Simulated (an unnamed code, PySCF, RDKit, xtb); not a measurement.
**Which structure has the formula CH6FGeNO?**

Only the formula CH6FGeNO is given. Aim: find the structure of lowest free energy at 298.15 K, then its properties.

The funnel: GFN2-xTB relaxations, single points with a density functional, relaxations at PBE0-D3(BJ)/def2-SVP, harmonic vibrations, and a last energy at a higher level. All values are calculated.

4 further runs of the same task are left out: 4 set aside as unsound or not needed.

### 1 Possible bonding patterns

A program enumerates the bonding patterns with one Lewis structure each (two rings at most, one unusual centre or charged pair), with their diastereomers. O–O, O–halogen and N–halogen bonds and N–N–N chains are not drawn. That gives 88 candidates.

c001 C[NH][Ge@H]([OH])[F]; c056 [CH3][Ge@H]([F])[NH2+][O-]; c083 C[NH2+][Ge-]([OH])[F]; c103 [CH3][Ge@-]([NH3+])(=[O])[F]; c106 FCO[NH2+][GeH2-]; c118 CO[NH2+][GeH-][F]; c130 [O-][NH2+][C@H](F)[GeH3]; c137 C[OH+][Ge-]([NH2])[F]; c138 NC[OH+][GeH-][F]; c140 [CH2]=[Ge@H-]([F])[NH2+]O; c142 N[C@H](F)[O][GeH3]; c146 NO[CH2][GeH2][F]; c170 [NH3+][Ge-]([OH])[CH2]F; c179 [OH][GeH2][NH]CF; c183 N[CH2][Ge@H]([OH])[F]; c214 ON[C@H](F)[GeH3]; c223 O[NH2+][GeH-][CH2]F; c231 C[O][Ge@H]([NH2])[F]; c232 [NH3+][C-](O)[GeH2][F]; c233 [OH2+][GeH-][NH]CF; c244 FCN[OH+][GeH2-]; c245 O[NH][GeH2][CH2]F; c246 OC[NH2+][GeH-][F]; c257 C[O+](N)[GeH-][F]; c273 N[C@](O)(F)[GeH3]; c275 O[N@H+]([GeH3])[CH-]F; c294 [CH3][Ge-]([F])[NH2+]O; c300 FCN[O][GeH3]; c306 [O-][NH2+][GeH2][CH2]F; c308 [NH3+][C-](F)[GeH2][OH]; c314 O[C@H](F)[NH][GeH3]; c318 [NH3+][CH-][O][GeH2][F]; c326 CN[O][GeH2][F]; c327 [NH3+][Ge@H-](=[O])[CH2]F; c336 C[O][Ge-]([NH3+])[F]; c340 C[NH2+][Ge@H-](=[O])[F]; c346 [NH3+][Ge-]([F])[CH2]O; c352 [NH2][GeH2][C@H](O)F; c358 NO[C@H](F)[GeH3]; c391 O[CH-][NH2+][GeH2][F]; and 48 more.

Candidates are built by distance geometry, with a force field where one applies, in up to four conformers (letters a to d).

### 2 First filter: tight binding

All 164 starts are relaxed the same way. One of them, c106b (enumerated, embedded by distance geometry and UFF), in full:

The input, start.xyz:

```xyz
11
c106b
C     -0.252847     2.127040     0.091925
F      0.499551     1.901159    -0.999851
Ge    -2.864660    -0.773186    -0.036141
N     -1.251199     0.064561     0.193076
O     -1.498297     1.413112    -0.016651
H      0.303744     1.847930     1.032345
H     -0.453154     3.178676     0.135543
H     -0.993599    -0.049538     1.177842
H     -0.643778    -0.295985    -0.464903
H     -3.396718    -0.496209    -1.520516
H     -3.959600    -0.244331     0.893521
```

Run with:

```console
xtb start.xyz --gfn 2 --opt
```

What it wrote (excerpt; [...] marks lines left out):

```text
* xtb version 6.7.1
[...]
          :  # basis functions                  32          :
[...]
          :  # electrons                        32          :
[...]
          :  Hamiltonian                  GFN2-xTB          :
[...]
          :  net charge                          0          :
          :  unpaired electrons                  0          :
[...]
   *** convergence criteria satisfied after 12 iterations ***
[...]
   *** GEOMETRY OPTIMIZATION CONVERGED AFTER 91 ITERATIONS ***
[...]
   *** convergence criteria satisfied after 3 iterations ***
[...]
         ::                     SUMMARY                     ::
         :::::::::::::::::::::::::::::::::::::::::::::::::::::
         :: total energy             -18.774182389098 Eh    ::
         :: gradient norm              0.000786149242 Eh/a0 ::
         :: HOMO-LUMO gap              4.039224684702 eV    ::
         ::.................................................::
         :: SCC energy               -18.865089096182 Eh    ::
         :: -> isotropic ES            0.027387463149 Eh    ::
         :: -> anisotropic ES          0.007129123456 Eh    ::
         :: -> anisotropic XC          0.001347244642 Eh    ::
         :: -> dispersion             -0.006238051446 Eh    ::
         :: repulsion energy           0.090906707084 Eh    ::
         :: add. restraining           0.000000000000 Eh    ::
         :: total charge              -0.000000000000 e     ::
         :::::::::::::::::::::::::::::::::::::::::::::::::::::
[...]
        16        2.0000           -0.3518693              -9.5748 (HOMO)
        17                         -0.2034305              -5.5356 (LUMO)
[...]
          | TOTAL ENERGY              -18.774182389098 Eh   |
          | GRADIENT NORM               0.000786149242 Eh/α |
          | HOMO-LUMO GAP               4.039224684702 eV   |
           -------------------------------------------------
[...]
```

### 3 What the search left

164 of the 164 relaxations converged; 10 ended on a minimum already found. 154 distinct structures remain, the lowest 22 here:

```tsv
label	start	SMILES after	spin	energy (kcal/mol)	note
c083a	drawn	[CH3][NH2].[OH][Ge][F] ‡	singlet	-32.7	fell apart
c083b	drawn	[CH3][NH2].[OH][Ge][F] ‡	singlet	-31.9	fell apart
c961b	drawn	[CH3][NH2].[OH][Ge][F] ‡	singlet	-31.4	fell apart
c336b	drawn	[CH3][O][Ge][F].[NH3] ‡	singlet	-24.1	fell apart
c336a	drawn	[CH3][O][Ge][F].[NH3] ‡	singlet	-21.2	fell apart
c454b	drawn	[CH3][NH][Ge][F].[OH2] ‡	singlet	-15.3	fell apart
c454a	drawn	[CH3][NH][Ge][F].[OH2] ‡	singlet	-15.0	fell apart
c137a	drawn	[CH3][OH].[NH2][Ge][F] ‡	singlet	-13.1	fell apart
c137b	drawn	[CH3][OH].[NH2][Ge][F] ‡	singlet	-13.0	fell apart
c779a	drawn	[CH3][Ge@]([NH2])([OH])[F]	singlet	0.0	
c001a	drawn	C[NH][Ge@H]([OH])[F]	singlet	1.1	
c810b	drawn	[NH2][CH2][Ge][F].[OH2] ‡	singlet	6.4	loosely bound
c810a	drawn	[NH2][CH2][Ge][F].[OH2] ‡	singlet	7.4	fell apart
c246a	drawn	[F][GeH].[NH2][CH2][OH] ‡	singlet	7.5	fell apart
c246b	drawn	[F][GeH].[NH2][CH2][OH] ‡	singlet	7.6	loosely bound
c138a	drawn	[F][GeH].[NH2][CH2][OH] ‡	singlet	8.6	fell apart
c231b	drawn	C[O][Ge@H]([NH2])[F]	singlet	9.2	
c231a	drawn	C[O][Ge@H]([NH2])[F]	singlet	9.4	
c346a	drawn	[NH3][Ge]([F])[CH2][OH] ‡	singlet	10.9	
c346b	drawn	[NH3][Ge]([F])[CH2][OH] ‡	singlet	12.1	
c981a	drawn	NC[O][GeH2][F]	singlet	12.1	
c981b	drawn	NC[O][GeH2][F]	singlet	12.9
```

‡ marks the bonded skeleton alone, with all bonds drawn single: no Lewis structure was assigned that passes a check against the bond lengths.

### 4 Screening with a density functional

A choice of the minima (the low ones first, few conformers of a pattern, up to a cap) and the lowest that fell apart get a single point at r2SCAN-D4/def2-SVP on the tight-binding geometry, and one at HF/STO-3G for comparison. The lowest singlets are also tried as triplets at the same geometry (label ending in t). Within 25 kcal/mol but not screened, among others: c183a, c666a, c719b, c719a. The first, c779a:

The input, input.yaml:

```yaml
crystal:
  periodic: [false, false, false]
  atoms:
    - symbol: C
      position_ang: [-2.357089, 0.203033, -1.130222]
    - symbol: F
      position_ang: [-1.000962, 2.782781, -0.352841]
    - symbol: Ge
      position_ang: [-1.280138, 1.140828, 0.233039]
    - symbol: "N"
      position_ang: [0.413857, 0.694334, 0.731048]
    - symbol: O
      position_ang: [-2.240363, 1.305533, 1.661361]
    - symbol: H
      position_ang: [-3.328350, 0.680803, -1.192929]
    - symbol: H
      position_ang: [-1.872347, 0.256255, -2.099895]
    - symbol: H
      position_ang: [-2.493073, -0.836650, -0.853478]
    - symbol: H
      position_ang: [0.543395, -0.247770, 1.069879]
    - symbol: H
      position_ang: [1.124956, 0.890585, 0.041745]
    - symbol: H
      position_ang: [-1.864506, 1.845133, 2.354836]
basis:
  gaussian:
    orbitals: def2-SVP
hamiltonian:
  xc: r2scan
  dispersion: d4
scf:
  lower_state_search: "off"
```

Run with:

```console
dft run input.yaml --threads 2 --pin off --max-ram 4350MiB --events-out events.jsonl --progress --plain --runs-dir runs
```

What it wrote (excerpt; [...] marks lines left out):

```text
Warning: RAYON_NUM_THREADS=2 ignored (pool sized by the plan → 2); use --threads N
Functional definition: r2SCAN
  name "r2SCAN"
[...]
1320 factors; their error is unknown
[...]
mean field -63892.81387010 eV, -2348.0176016214 hartree, gradient 6.5e-6 eV, S^2 0.000000; 0 other end points of the search recorded, 0 dependent functions left out
reference -63892.81387986 eV, -2348.0176019800 hartree; 34, 34 occupied and 84, 84 virtual orbitals, 1320 factors
Total energy: -63892.86558824 eV, -2348.0195022279 hartree
Checks for a lower state left out: stability, starts, cluster_reference, orbital_swaps, neighbouring_geometries, increment
```

It took 6 s on 2 threads of AMD EPYC (Zen 3), shared host.

Relative energies in kcal/mol, each column from its lowest structure that stays in one piece:

```tsv
label	SMILES	spin	GFN2-xTB	HF/STO-3G	r2SCAN-D4/def2-SVP
c779a	[CH3][Ge@]([NH2])([OH])[F]	singlet	0.0	0.0	0.0
c083a	[CH3][NH2].[OH][Ge][F] ‡	singlet	-32.7	49.0	13.9
c001a	C[NH][Ge@H]([OH])[F]	singlet	1.1	12.0	18.0
c231a	C[O][Ge@H]([NH2])[F]	singlet	9.4	7.6	21.2
c231b	C[O][Ge@H]([NH2])[F]	singlet	9.2	9.8	21.4
c961a	N[CH2][Ge@H]([OH])[F]	singlet	15.1	29.1	26.9
c183b	N[CH2][Ge@H]([OH])[F]	singlet	13.5	36.9	27.0
c103a	[CH3][Ge]([NH3])([O])[F] ‡	singlet	16.3	74.0	29.6
c981a	NC[O][GeH2][F]	singlet	12.1	21.9	31.8
c981b	NC[O][GeH2][F]	singlet	12.9	26.3	32.6
c810b	[NH2][CH2][Ge][F].[OH2] ‡	singlet	6.4	64.5	36.1
c346a	[NH3][Ge]([F])[CH2][OH] ‡	singlet	10.9	61.2	39.0
c346b	[NH3][Ge]([F])[CH2][OH] ‡	singlet	12.1	61.9	39.1
c666b	OC[NH][GeH2][F]	singlet	18.9	26.8	40.8
c340a	[CH3][NH2][GeH]([O])[F] ‡	singlet	14.1	82.9	42.5
c340b	[CH3][NH2][GeH]([O])[F] ‡	singlet	14.0	83.1	43.0
c246b	[F][GeH].[NH2][CH2][OH] ‡	singlet	7.6	77.7	47.0
c779at	[CH3][Ge@]([NH2])([OH])[F]	triplet	–	–	142.7
c001at	C[NH][Ge@H]([OH])[F]	triplet	–	–	151.5
c231at	C[O][Ge@H]([NH2])[F]	triplet	–	–	171.5
```

‡ marks the bonded skeleton alone, with all bonds drawn single: no Lewis structure was assigned that passes a check against the bond lengths.

Measured from c779a, GFN2-xTB misplaces c246b by 39 kcal/mol against r2SCAN-D4/def2-SVP, so minima dropped on its energies alone could hide the lowest isomer.

### 5 Refinement at PBE0-D3(BJ)/def2-SVP

3 candidates are relaxed at PBE0-D3(BJ)/def2-SVP (chosen among the lowest in one piece). The first, c779a:

The input, input.yaml:

```yaml
crystal:
  periodic: [false, false, false]
  atoms:
    - {symbol: C, position_ang: [-2.357089, 0.203033, -1.130222]}
    - {symbol: F, position_ang: [-1.000962, 2.782781, -0.352841]}
    - {symbol: Ge, position_ang: [-1.280138, 1.140828, 0.233039]}
    - {symbol: N, position_ang: [0.413857, 0.694334, 0.731048]}
    - {symbol: O, position_ang: [-2.240363, 1.305533, 1.661361]}
    - {symbol: H, position_ang: [-3.328350, 0.680803, -1.192929]}
    - {symbol: H, position_ang: [-1.872347, 0.256255, -2.099895]}
    - {symbol: H, position_ang: [-2.493073, -0.836650, -0.853478]}
    - {symbol: H, position_ang: [0.543395, -0.247770, 1.069879]}
    - {symbol: H, position_ang: [1.124956, 0.890585, 0.041745]}
    - {symbol: H, position_ang: [-1.864506, 1.845133, 2.354836]}
basis:
  gaussian:
    orbitals: def2-SVP
hamiltonian:
  xc: pbe0
  dispersion: d3bj
scf:
  lower_state_search: off
relax:
  f_tol: 0.003
```

Run with:

```console
dft run input.yaml --threads 2 --pin off --max-ram 4350MiB --events-out events.jsonl --progress --plain --runs-dir runs
```

What it wrote:

```text
Warning: RAYON_NUM_THREADS=2 ignored (pool sized by the plan → 2); use --threads N
The last accepted step is kept in runs//last_step.txt (removed where the run ends without a failure and the disk answers)
Functional definition: PBE0
  name "PBE0"
  parameter a = 0.25
  parameter kappa = 0.804
  parameter beta = 0.06672455060314922
  exchange = (1 - a)*pbe_x(kappa = kappa, mu = beta*pi^2/3) + a*exact_x
  correlation = pbe_c(beta = beta)
these checks for a lower state are left out or cut short: stability, starts, cluster_reference, orbital_swaps, neighbouring_geometries, increment
1260 factors; integrals over basis functions are off by at most 3.4e-4 eV
mean field evaluation 1: about -63869.9172 eV, gradient 8.0e1 eV
mean field evaluation 2: about -63861.4642 eV, gradient 1.0e2 eV
mean field evaluation 4: about -63881.6875 eV, gradient 2.9e0 eV
mean field evaluation 8: about -63881.7255 eV, gradient 1.0e-1 eV
mean field evaluation 16: about -63881.7255 eV, gradient 6.4e-6 eV
mean field -63881.72547632 eV, -2347.6101106661 hartree, gradient 6.4e-6 eV, S^2 0.000000; 0 other end points of the search recorded, 0 dependent functions left out
the calculation of the forces begins
reference -63881.72550309 eV, -2347.6101116500 hartree; 34, 34 occupied and 84, 84 virtual orbitals, 1260 factors
relax step   1: F+E_penalty+E_count = -63881.89827136 eV  Δ(F+E_penalty+E_count) = +0.000e0 eV  max|allowed force component| = 1.164e0 eV/Å  Δτ_max = 0.0000 Å  (14 SCF iters, accepted)
these checks for a lower state are left out or cut short: stability, starts, cluster_reference, orbital_swaps, neighbouring_geometries, increment
1260 factors; integrals over basis functions are off by at most 3.6e-4 eV
mean field -63881.79669876 eV, -2347.6127280424 hartree, gradient 8.7e-7 eV, S^2 0.000000; 0 other end points of the search recorded, 0 dependent functions left out
the calculation of the forces begins
reference -63881.79672541 eV, -2347.6127290218 hartree; 34, 34 occupied and 84, 84 virtual orbitals, 1260 factors
relax step   2: F+E_penalty+E_count = -63881.97088551 eV  Δ(F+E_penalty+E_count) = -7.261e-2 eV  max|allowed force component| = 5.390e-1 eV/Å  Δτ_max = 0.0735 Å  (19 SCF iters, accepted)
these checks for a lower state are left out or cut short: stability, starts, cluster_reference, orbital_swaps, neighbouring_geometries, increment
1260 factors; integrals over basis functions are off by at most 3.7e-4 eV
mean field -63881.80868511 eV, -2347.6131685327 hartree, gradient 6.9e-7 eV, S^2 0.000000; 0 other end points of the search recorded, 0 dependent functions left out
the calculation of the forces begins
reference -63881.80871174 eV, -2347.6131695113 hartree; 34, 34 occupied and 84, 84 virtual orbitals, 1260 factors
relax step   3: F+E_penalty+E_count = -63881.98326869 eV  Δ(F+E_penalty+E_count) = -1.238e-2 eV  max|allowed force component| = 1.171e-1 eV/Å  Δτ_max = 0.0366 Å  (20 SCF iters, accepted)
[... from here on, the SCF cycles and remarks between the steps are left out ...]
relax step   4: F+E_penalty+E_count = -63881.98611567 eV  Δ(F+E_penalty+E_count) = -2.847e-3 eV  max|allowed force component| = 9.723e-2 eV/Å  Δτ_max = 0.0324 Å  (19 SCF iters, accepted)
relax step   5: F+E_penalty+E_count = -63881.98843893 eV  Δ(F+E_penalty+E_count) = -2.323e-3 eV  max|allowed force component| = 1.020e-1 eV/Å  Δτ_max = 0.0574 Å  (19 SCF iters, accepted)
relax step   6: F+E_penalty+E_count = -63881.98945037 eV  Δ(F+E_penalty+E_count) = -1.011e-3 eV  max|allowed force component| = 7.610e-2 eV/Å  Δτ_max = 0.0340 Å  (19 SCF iters, accepted)
relax step   7: F+E_penalty+E_count = -63881.99090923 eV  Δ(F+E_penalty+E_count) = -1.459e-3 eV  max|allowed force component| = 4.628e-2 eV/Å  Δτ_max = 0.0736 Å  (19 SCF iters, accepted)
relax step   8: F+E_penalty+E_count = -63881.99084189 eV  Δ(F+E_penalty+E_count) = +6.734e-5 eV  max|allowed force component| = 1.668e-1 eV/Å  Δτ_max = 0.0726 Å  (19 SCF iters, rejected (line search))
relax step   9: F+E_penalty+E_count = -63881.99130134 eV  Δ(F+E_penalty+E_count) = -3.921e-4 eV  max|allowed force component| = 2.902e-2 eV/Å  Δτ_max = 0.0315 Å  (19 SCF iters, accepted)
relax step  10: F+E_penalty+E_count = -63881.99150302 eV  Δ(F+E_penalty+E_count) = -2.017e-4 eV  max|allowed force component| = 6.439e-2 eV/Å  Δτ_max = 0.0413 Å  (19 SCF iters, accepted)
relax step  11: F+E_penalty+E_count = -63881.99161654 eV  Δ(F+E_penalty+E_count) = -1.135e-4 eV  max|allowed force component| = 2.345e-2 eV/Å  Δτ_max = 0.0028 Å  (14 SCF iters, accepted)
relax step  12: F+E_penalty+E_count = -63881.99165663 eV  Δ(F+E_penalty+E_count) = -4.009e-5 eV  max|allowed force component| = 6.193e-3 eV/Å  Δτ_max = 0.0052 Å  (13 SCF iters, accepted)
relax step  13: F+E_penalty+E_count = -63881.99168647 eV  Δ(F+E_penalty+E_count) = -2.984e-5 eV  max|allowed force component| = 4.063e-3 eV/Å  Δτ_max = 0.0115 Å  (20 SCF iters, accepted)
relax step  14: F+E_penalty+E_count = -63881.99169557 eV  Δ(F+E_penalty+E_count) = -9.106e-6 eV  max|allowed force component| = 1.890e-3 eV/Å  Δτ_max = 0.0087 Å  (13 SCF iters, accepted)
relax step  15: F+E_penalty+E_count = -63881.99169865 eV  Δ(F+E_penalty+E_count) = -3.073e-6 eV  max|allowed force component| = 1.918e-3 eV/Å  Δτ_max = 0.0048 Å  (12 SCF iters, accepted)
relax step  16: F+E_penalty+E_count = -63881.99170166 eV  Δ(F+E_penalty+E_count) = -3.015e-6 eV  max|allowed force component| = 1.313e-3 eV/Å  Δτ_max = 0.0043 Å  (12 SCF iters, accepted)
these checks for a lower state are left out or cut short: stability, starts, cluster_reference, orbital_swaps, neighbouring_geometries, increment
1260 factors; integrals over basis functions are off by at most 3.9e-4 eV
mean field -63881.81696281 eV, -2347.6134727326 hartree, gradient 2.9e-6 eV, S^2 0.000000; 0 other end points of the search recorded, 0 dependent functions left out
the calculation of the forces begins
reference -63881.81698944 eV, -2347.6134737110 hartree; 34, 34 occupied and 84, 84 virtual orbitals, 1260 factors
relax step  17: F+E_penalty+E_count = -63881.99170268 eV  Δ(F+E_penalty+E_count) = -1.018e-6 eV  max|allowed force component| = 1.059e-3 eV/Å  Δτ_max = 0.0040 Å  (12 SCF iters, accepted)
Total energy: -63881.99172930 eV, -2347.6198952827 hartree
Atom 0 at    -2.329254     0.205897    -1.077854 Å, force     0.000380     0.000110    -0.000165 eV/Å
Atom 1 at    -0.923168     2.768035    -0.458935 Å, force     0.000176    -0.000283     0.000459 eV/Å
Atom 2 at    -1.298492     1.199637     0.207325 Å, force    -0.000300    -0.000776    -0.000159 eV/Å
Atom 3 at     0.339922     0.623090     0.740370 Å, force    -0.000505     0.000216    -0.000739 eV/Å
Atom 4 at    -2.323055     1.433090     1.621844 Å, force     0.000464     0.000573     0.000045 eV/Å
Atom 5 at    -3.341188     0.630671    -1.133477 Å, force     0.000182     0.000004     0.000070 eV/Å
Atom 6 at    -1.857043     0.262519    -2.068047 Å, force    -0.000198    -0.000211    -0.000038 eV/Å
Atom 7 at    -2.406124    -0.847634    -0.773660 Å, force     0.000015    -0.000065    -0.000082 eV/Å
Atom 8 at     0.482216    -0.380585     0.794328 Å, force    -0.000117     0.001059    -0.000149 eV/Å
Atom 9 at     1.112129     1.056381     0.241993 Å, force     0.000142    -0.000533     0.000337 eV/Å
Atom 10 at    -1.810562     1.763762     2.368656 Å, force    -0.000241    -0.000094     0.000421 eV/Å
Dipole moment:     0.261696    -0.549854    -0.087528 e Å
Checks for a lower state left out: stability, starts, cluster_reference, orbital_swaps, neighbouring_geometries, increment
```

Wall time 3.4 min (2 threads of AMD EPYC (Zen 3), shared host).

Energy change by step (eV): 0.0000, -0.0726, -0.0850, -0.0878, -0.0902, -0.0912, -0.0926, -0.0926, -0.0930, -0.0932, -0.0933, -0.0934, -0.0934, -0.0934, -0.0934, -0.0934, -0.0934.

After the run. Bond lengths: C1–Ge3 1.924 Å, F2–Ge3 1.745 Å, Ge3–N4 1.817 Å, Ge3–O5 1.762 Å, C1–H6 1.099 Å, C1–H7 1.098 Å, C1–H8 1.099 Å, N4–H9 1.015 Å, N4–H10 1.016 Å, O5–H11 0.964 Å. Some angles: C1–Ge3–F2 108.9°, C1–Ge3–N4 121.0°, C1–Ge3–O5 107.0°, F2–Ge3–N4 101.7°, F2–Ge3–O5 108.2°, N4–Ge3–O5 109.3°, Ge3–C1–H6 109.1°, Ge3–C1–H7 110.2°, Ge3–C1–H8 110.3°, Ge3–N4–H9 117.1°.

### 6 Ranking at PBE0-D3(BJ)/def2-SVP

```tsv
label	spin	r2SCAN-D4/def2-SVP (kcal/mol)	PBE0-D3(BJ)/def2-SVP, relaxed (kcal/mol)	time
c779a	singlet	0.0	0.0	3.4 min
c001a	singlet	18.0	17.2	2.2 min
c231a	singlet	21.2	21.6	2.2 min
```

c779a: Bond lengths: C1–Ge3 1.924 Å, F2–Ge3 1.745 Å, Ge3–N4 1.817 Å, Ge3–O5 1.762 Å, C1–H6 1.099 Å, C1–H7 1.098 Å, C1–H8 1.099 Å, N4–H9 1.015 Å, N4–H10 1.016 Å, O5–H11 0.964 Å. Some angles: C1–Ge3–F2 108.9°, C1–Ge3–N4 121.0°, C1–Ge3–O5 107.0°, F2–Ge3–N4 101.7°, F2–Ge3–O5 108.2°, N4–Ge3–O5 109.3°, Ge3–C1–H6 109.1°, Ge3–C1–H7 110.2°, Ge3–C1–H8 110.3°, Ge3–N4–H9 117.1°.

c001a: Bond lengths: F2–Ge3 1.739 Å, C1–N4 1.444 Å, Ge3–N4 1.805 Å, Ge3–O5 1.761 Å, C1–H6 1.107 Å, C1–H7 1.103 Å, C1–H8 1.101 Å, N4–H9 1.014 Å, Ge3–H10 1.529 Å, O5–H11 0.965 Å. Some angles: F2–Ge3–N4 102.8°, F2–Ge3–O5 110.8°, N4–Ge3–O5 108.7°, C1–N4–Ge3 123.2°, F2–Ge3–H10 107.3°, N4–Ge3–H10 121.6°, O5–Ge3–H10 105.6°, C1–N4–H9 115.1°, Ge3–N4–H9 115.8°, N4–C1–H6 114.5°.

c231a: Bond lengths: F2–Ge3 1.737 Å, Ge3–N4 1.805 Å, C1–O5 1.403 Å, Ge3–O5 1.759 Å, C1–H6 1.107 Å, C1–H7 1.105 Å, C1–H8 1.101 Å, Ge3–H9 1.531 Å, N4–H10 1.016 Å, N4–H11 1.016 Å. Some angles: F2–Ge3–N4 112.7°, F2–Ge3–O5 101.8°, N4–Ge3–O5 108.2°, C1–O5–Ge3 120.7°, F2–Ge3–H9 107.7°, N4–Ge3–H9 111.4°, O5–Ge3–H9 114.8°, Ge3–N4–H10 116.7°, Ge3–N4–H11 115.7°, O5–C1–H6 112.3°.

### 7 Are they minima? Harmonic frequencies

The lowest few in one piece go on as finalists. Harmonic vibrations at PBE0-D3(BJ)/def2-SVP test each finalist and give the zero-point energy and the thermal terms. The first, c779a:

The input, input.yaml:

```yaml
crystal:
  periodic: [false, false, false]
  atoms:
    - {symbol: C, position_ang: [-2.329254, 0.205897, -1.077854]}
    - {symbol: F, position_ang: [-0.923168, 2.768035, -0.458935]}
    - {symbol: Ge, position_ang: [-1.298492, 1.199637, 0.207325]}
    - {symbol: "N", position_ang: [0.339922, 0.623090, 0.740370]}
    - {symbol: O, position_ang: [-2.323055, 1.433090, 1.621844]}
    - {symbol: H, position_ang: [-3.341188, 0.630671, -1.133477]}
    - {symbol: H, position_ang: [-1.857043, 0.262519, -2.068047]}
    - {symbol: H, position_ang: [-2.406124, -0.847634, -0.773660]}
    - {symbol: H, position_ang: [0.482216, -0.380585, 0.794328]}
    - {symbol: H, position_ang: [1.112129, 1.056381, 0.241993]}
    - {symbol: H, position_ang: [-1.810562, 1.763762, 2.368656]}
basis:
  gaussian:
    orbitals: def2-SVP
scf:
  lower_state_search: off
hamiltonian:
  xc: pbe0
  dispersion: d3bj
phonons: {}
```

Run with:

```console
dft run input.yaml --threads 2 --pin off --max-ram 4350MiB --events-out events.jsonl --progress --plain --runs-dir runs
```

What it wrote (excerpt; [...] marks lines left out):

```text
Warning: RAYON_NUM_THREADS=2 ignored (pool sized by the plan → 2); use --threads N
Functional definition: PBE0
  name "PBE0"
[...]
1263 factors; integrals over basis functions are off by at most 4.7e-4 eV
[...]
mean field -63881.81697650 eV, -2347.6134732357 hartree, gradient 4.6e-6 eV, S^2 0.000000; 0 other end points of the search recorded, 0 dependent functions left out
[...]
Atom 10 at    -1.810562     1.763762     2.368656 Å, force    -0.000239    -0.000106     0.000406 eV/Å
Dipole moment:     0.261696    -0.549854    -0.087529 e Å
Vibrations: 69.95 101.89 181.17 182.65 215.31 238.37 260.52 365.45 472.79 624.55 707.58 723.04 746.53 783.21 800.10 872.06 915.47 1260.91 1424.62 1429.63 1534.93 3078.05 3191.39 3199.06 3588.26 3693.33 3896.31 cm⁻¹, zero-point energy 2.142271 eV
Checks for a lower state left out: stability, starts, cluster_reference, orbital_swaps, neighbouring_geometries, increment
```

It took 9.1 min on 2 threads of AMD EPYC (Zen 3), shared host.

(Continued in part 2 of 2.)
